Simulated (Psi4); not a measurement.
# SVWN5/def2-SVPD (core potential) run of SnH2Cl2 (SMILES [Cl][SnH2][Cl]), part 2 of 2

Psi4 1.11. The steps go on from the part before.

### 3 The distorted shape: a single-point energy at SVWN5/def2-SVPD (core potential)

File cl2h2sn.py:

```python
import psi4

psi4.set_memory(2200000000)
psi4.set_num_threads(1)
psi4.core.set_output_file('output.dat', False)

m = psi4.geometry("""
Cl    -1.662464    -0.745706     1.744232
Sn     0.325236    -0.522406     0.576332
Cl    -0.250400     1.295500    -1.753900
H      0.735036    -2.045806    -0.044368
H      1.433836     0.266794     1.587132
symmetry c1
""")

options = {'basis': 'def2-SVPD', 'reference': 'rks', 'puream': True, 'e_convergence': 1e-09, 'd_convergence': 1e-08, 'scf_type': 'pk', 'dft_radial_points': 99, 'dft_spherical_points': 590}
psi4.set_options(options)

result, w = psi4.energy("scf", dft_functional={"name": "SVWN5", "x_functionals": {"LDA_X": {}}, "c_functionals": {"LDA_C_VWN": {}}}, return_wfn=True)
print(f'total energy {result:.8f} hartree = {result * 27.211386:.5f} eV')
```

On the command line:

```bash
python cl2h2sn.py
```

output.dat:

```text
=> Loading Basis Set <=

    Name: DEF2-SVPD
    Role: ORBITAL
    Keyword: BASIS

    !!!  WARNING: ECP capability is in beta. Please check occupations closely.  !!!

         ---------------------------------------------------------
                                   SCF
                              RKS Reference
                        1 Threads,   2098 MiB Core
         ---------------------------------------------------------

  ==> Geometry <==

    Molecular point group: c1
    Full point group: C1

    Geometry (in Angstrom), charge = 0, multiplicity = 1:

       Center              X                  Y                   Z               Mass
    ------------   -----------------  -----------------  -----------------  -----------------
         CL          -1.528465778274    -0.510086570088     1.377705045773    34.968852682000
         SN           0.459234221726    -0.286786570088     0.209805045773   119.902201630000
         CL          -0.116401778274     1.531119429912    -2.120426954227    34.968852682000
         H            0.869034221726    -1.810186570088    -0.410894954227     1.007825032230
         H            1.567834221726     0.502413429912     1.220605045773     1.007825032230

  Running in c1 symmetry.

  Rotational constants: A =      0.15108  B =      0.04981  C =      0.03819 [cm^-1]
  Rotational constants: A =   4529.30498  B =   1493.25259  C =   1144.79827 [MHz]
  Nuclear repulsion =  210.901318039333006

  Charge       = 0
  Multiplicity = 1
  Electrons    = 58
  Nalpha       = 29
  Nbeta        = 29

  ==> Algorithm <==

  SCF Algorithm Type is PK.
  DIIS enabled.
  MOM disabled.
  Fractional occupation disabled.
  Guess Type is SAD.
  Energy threshold   = 1.00e-09
  Density threshold  = 1.00e-08
  Integral threshold = 1.00e-12

  ==> Primary Basis <==

  Basis Set: DEF2-SVPD
    Blend: DEF2-SVPD
    Number of shells: 42
    Number of basis functions: 102
    Number of Cartesian functions: 109
    Spherical Harmonics?: true
    Max angular momentum: 2

  Core potential: DEF2-SVPD
    Number of shells: 4
    Number of ECP primitives: 18
    Number of ECP core electrons: 28
    Max angular momentum: 3

  ==> DFT Potential <==

   => LibXC <=

    Version 7.1.2

   => Composite Functional: SVWN5 <=

    Slater exchange
    Vosko, Wilk & Nusair (VWN5)

    Deriv               =              1
    GGA                 =          FALSE
    Meta                =          FALSE

    Exchange Hybrid     =          FALSE
    MP2 Hybrid          =          FALSE

   => Exchange Functionals <=

    1.0000         XC_LDA_X

   => Correlation Functionals <=

    1.0000     XC_LDA_C_VWN

   => LibXC Density Thresholds  <==

    XC_LDA_C_VWN:  1.00E-15
    XC_LDA_X:  1.00E-15

   => Molecular Quadrature <=

    Radial Scheme          =       TREUTLER
    Pruning Scheme         =           NONE
    Nuclear Scheme         =       TREUTLER

    Blocking Scheme        =         OCTREE
    BS radius alpha        =              1
    Pruning alpha          =              1
    Radial Points          =             99
    Spherical Points       =            590
    Total Points           =         280199
    Total Blocks           =           2134
    Max Points             =            256
    Max Functions          =            100
    Weights Tolerance      =       1.00E-15

  ==> Integral Setup <==

  Using in-core PK algorithm.
   Calculation information:
      Number of atoms:                   5
      Number of AO shells:              42
      Number of primitives:             79
      Number of atomic orbitals:       109
      Number of basis functions:       102

      Integral cutoff                 1.00e-12
      Number of threads:                 1

  Performing in-core PK
  Using 27599262 doubles for integral storage.
  We computed 363593 shell quartets total.
  Whereas there are 408156 unique shell quartets.

  ==> DiskJK: Disk-Based J/K Matrices <==

    J tasked:                  Yes
    K tasked:                   No
    wK tasked:                  No
    Memory [MiB]:             1407
    Schwarz Cutoff:          1E-12

  Cached 100.0% of DFT collocation blocks in 0.162 [GiB].

  Minimum eigenvalue in the overlap matrix is 2.2021411408E-03.
  Reciprocal condition number of the overlap matrix is 3.6593746335E-04.
    Using symmetric orthogonalization.

  ==> Pre-Iterations <==

  SCF Guess: Superposition of Atomic Densities via on-the-fly atomic UHF (no occupation information).

   -------------------------
    Irrep   Nso     Nmo
   -------------------------
     A        102     102
   -------------------------
    Total     102     102
   -------------------------

  ==> Iterations <==

                        Total Energy        Delta E     RMS |[F,P]|

   @RKS iter SAD: -1131.23716827579665   -1.13124e+03   0.00000e+00
   @RKS iter   1: -1131.91882237697155   -6.81654e-01   7.18159e-03 ADIIS/DIIS
   @RKS iter   2: -1131.58096864283766    3.37854e-01   1.04759e-02 ADIIS/DIIS
   @RKS iter   3: -1132.31267967410599   -7.31711e-01   1.10402e-03 ADIIS/DIIS
   @RKS iter   4: -1132.31931352379593   -6.63385e-03   6.21433e-04 ADIIS/DIIS
   @RKS iter   5: -1132.32086121375687   -1.54769e-03   4.17594e-04 ADIIS/DIIS
   @RKS iter   6: -1132.32194983657132   -1.08862e-03   1.40434e-04 ADIIS/DIIS
   @RKS iter   7: -1132.32213969930240   -1.89863e-04   1.55254e-05 DIIS
   @RKS iter   8: -1132.32214161733100   -1.91803e-06   4.39926e-06 DIIS
   @RKS iter   9: -1132.32214175747868   -1.40148e-07   9.38882e-07 DIIS
   @RKS iter  10: -1132.32214176348612   -6.00744e-09   2.14036e-07 DIIS
   @RKS iter  11: -1132.32214176390812   -4.22006e-10   3.70037e-08 DIIS
   @RKS iter  12: -1132.32214176392017   -1.20508e-11   2.83020e-09 DIIS
  Energy and wave function converged.

  ==> Post-Iterations <==

   Electrons on quadrature grid:
      Ntotal   =   57.9999994467 ; deviation = -5.533e-07

    Orbital Energies [Eh]
    ---------------------

    Doubly Occupied:

       1A   -100.312377     2A   -100.255074     3A     -9.171752
       4A     -9.111470     5A     -7.036637     6A     -7.028980
       7A     -7.027864     8A     -6.977628     9A     -6.968169
      10A     -6.968008    11A     -4.962739    12A     -3.348567
      13A     -3.346468    14A     -3.342209    15A     -1.023139
      16A     -1.018697    17A     -1.017837    18A     -1.014947
      19A     -1.014648    20A     -0.767254    21A     -0.684702
      22A     -0.523542    23A     -0.371824    24A     -0.370078
      25A     -0.329685    26A     -0.308833    27A     -0.291670
      28A     -0.251080    29A     -0.250529

    Virtual:

      30A     -0.173965    31A     -0.098014    32A     -0.065262
      33A     -0.016880    34A     -0.005782    35A      0.044338
      36A      0.046046    37A      0.056489    38A      0.056904
      39A      0.063286    40A      0.068829    41A      0.083384
      42A      0.101943    43A      0.113729    44A      0.117943
      45A      0.118149    46A      0.130550    47A      0.134225
      48A      0.134738    49A      0.179934    50A      0.192510
      51A      0.196362    52A      0.212324    53A      0.216286
      54A      0.234578    55A      0.241541    56A      0.252998
      57A      0.257043    58A      0.277108    59A      0.278710
      60A      0.285021    61A      0.301722    62A      0.306341
      63A      0.338150    64A      0.361954    65A      0.382499
      66A      0.395400    67A      0.445199    68A      0.497884
      69A      0.507977    70A      0.523196    71A      0.541448
      72A      0.576438    73A      0.742352    74A      0.752539
      75A      0.784601    76A      0.852465    77A      0.895586
      78A      0.895984    79A      0.912242    80A      0.924376
      81A      0.936668    82A      0.949105    83A      0.954090
      84A      0.971428    85A      0.980882    86A      0.997854
      87A      0.999849    88A      1.005925    89A      1.025209
      90A      1.031524    91A      1.184855    92A      1.305133
      93A      1.553049    94A      1.573196    95A      1.610401
      96A      1.618730    97A      1.737577    98A      1.882067
      99A     14.727963   100A     15.334071   101A     15.427597
     102A     51.793790

    Final Occupation by Irrep:
              A
    DOCC [    29 ]
    NA   [    29 ]
    NB   [    29 ]

  @RKS Final Energy: -1132.32214176392017

   => Energetics <=

    Nuclear Repulsion Energy =            210.9013180393330060
    One-Electron Energy =               -2067.4541244361143981
    Two-Electron Energy =                 796.0081841205021647
    DFT Exchange-Correlation Energy =     -71.7775194876410154
    Empirical Dispersion Energy =           0.0000000000000000
    VV10 Nonlocal Energy =                  0.0000000000000000
    Total Energy =                      -1132.3221417639201718

Computation Completed

Properties will be evaluated at   0.000000,   0.000000,   0.000000 [a0]

Properties computed using the SCF density matrix

 Multipole Moments:

 ------------------------------------------------------------------------------------
     Multipole            Electronic (a.u.)      Nuclear  (a.u.)        Total (a.u.)
 ------------------------------------------------------------------------------------

 L = 1.  Multiply by 2.5417464519 to convert [e a0] to [Debye]
 Dipole X            :         30.1520370          -29.1447304            1.0073066
 Dipole Y            :        -19.5444048           18.4068413           -1.1375635
 Dipole Z            :         14.7886851          -13.6076369            1.1810482
 Magnitude           :                                                    1.9244720

 ------------------------------------------------------------------------------------

	total time  =          7 seconds =       0.12 minutes
```

The script printed:

```text
total energy -1132.32214176 hartree = -30812.05488 eV
```

It took 8.1 s on 1 thread of Intel Xeon 6975P-C (Granite Rapids), shared host; peak memory 0.58 GiB.

### 4 Outcome

This closing draws on all 2 parts.

Level: SVWN5/def2-SVPD (core potential).

```
                                                           quantity           value
                                          first shape: total energy  -1132.37138 Eh
                                         first shape: dipole moment          2.63 D
                                           first shape: HOMO energy        -7.73 eV
                                           first shape: LUMO energy        -2.69 eV
                                         first shape: HOMO–LUMO gap         5.04 eV
                              first shape: largest force on an atom      0.441 eV/Å
                                      distorted shape: total energy  -1132.32214 Eh
                                     distorted shape: dipole moment          4.89 D
                                       distorted shape: HOMO energy        -6.82 eV
                                       distorted shape: LUMO energy        -4.73 eV
                                     distorted shape: HOMO–LUMO gap         2.08 eV
energy change with the Sn2–Cl3 bond stretched from 2.316 to 3.011 Å        1.340 eV
```

What this shows: With the Sn2–Cl3 bond stretched from 2.316 to 3.011 Å the energy rises by 1.34 eV (129 kJ/mol). The first shape isn't relaxed at this level, so the change isn't measured from a minimum. The largest force (first shape) is 0.44 eV/Å: the shape isn't a stationary point for this species at this level.
